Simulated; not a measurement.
**HfN₂ (singlet): trial inputs and their diagnosis at a displaced geometry (v1)**

1 input is run for HfN₂ (singlet) as typed; the log has to tell whether the result can be used and what must change.

Program: an electronic-structure code, Gaussian basis. Level of theory: the settings change from run to run. These are calculated values, not measurements.

10 further runs of the same task are left out: 4 that didn't finish, 6 set aside as unsound or not needed. Runs told in other sessions of the task aren't counted.

## Step 1: The system

The geometry is a PBE0/def2-TZVP stationary point (not a proven minimum) with its atoms shifted at random (size 0.040 Å). No spin-orbit coupling is included. Elements past krypton take def2 core potentials.

3 atoms, charge 0, spin multiplicity 1.

Atoms are counted from 1 here; the program's logs count them from 0.

Bond lengths: Hf1–N2 2.067 Å, Hf1–N3 2.019 Å, N2–N3 1.148 Å. Angles: N2–Hf1–N3 32.6°, Hf1–N2–N3 71.4°, Hf1–N3–N2 76.0°.

## Step 2: Attempt 1

Input file in.yaml:

```yaml
crystal:
  periodic: [false, false, false]
  atoms:
    - {symbol: Hf, position_ang: [-0.003140, -0.001833, -0.266014]}
    - {symbol: N, position_ang: [-0.003973, 0.584887, 1.716237]}
    - {symbol: N, position_ang: [0.043991, -0.561529, 1.673624]}
basis:
  gaussian: {orbitals: def2-SVP}
magnetization: {spin_polarized: false}
hamiltonian: {xc: {name: r2SCAN}}
correlation: {method: bccd_t, electrons: outside_noble_gas}
symmetry: c1
```

Run with:

```sh
$ dft run in.yaml --threads 1 --pin off --events-out ev --progress --plain --max-ram 2393MiB
```

What it wrote:

```text
Error: YAML parse error: error: line 12 column 1: unknown field `symmetry`, expected one of crystal, accuracy, basis, kpoints, hamiltonian, magnetization, projection, total_charge, correlation, batch, efield, external_charges, scf, relax, neb, saddle, md, ramp, phonons, dielectric, real_time, elastic, magnetic_configurations, gw, evaluate, workflow, output, checkpoint, execution
  --> <input>:12:1
   |
10 | hamiltonian: {xc: {name: r2SCAN}}
11 | correlation: {method: bccd_t, electrons: outside_noble_gas}
12 | symmetry: c1
   | ^ unknown field `symmetry`, expected one of crystal, accuracy, basis, kpoints, hamiltonian, magnetization, projection, total_charge, correlation, batch, efield, external_charges, scf, relax, neb, saddle, md, ramp, phonons, dielectric, real_time, elastic, magnetic_configurations, gw, evaluate, workflow, output, checkpoint, execution
```

Run time: 0.03 s. Hardware: 1 thread of Arm Neoverse V2, shared host.

What is wrong: The run was refused. The input holds a key that the program doesn't read here. Cure: remove it or spell it as the reference does.

## Step 3: How the runs ended

```csv
attempt,level,ended,cause,time
1,BCCD(T)/def2-SVP,refused,the input holds a key that the program doesn't read here,0.03 s
```

1 refused.
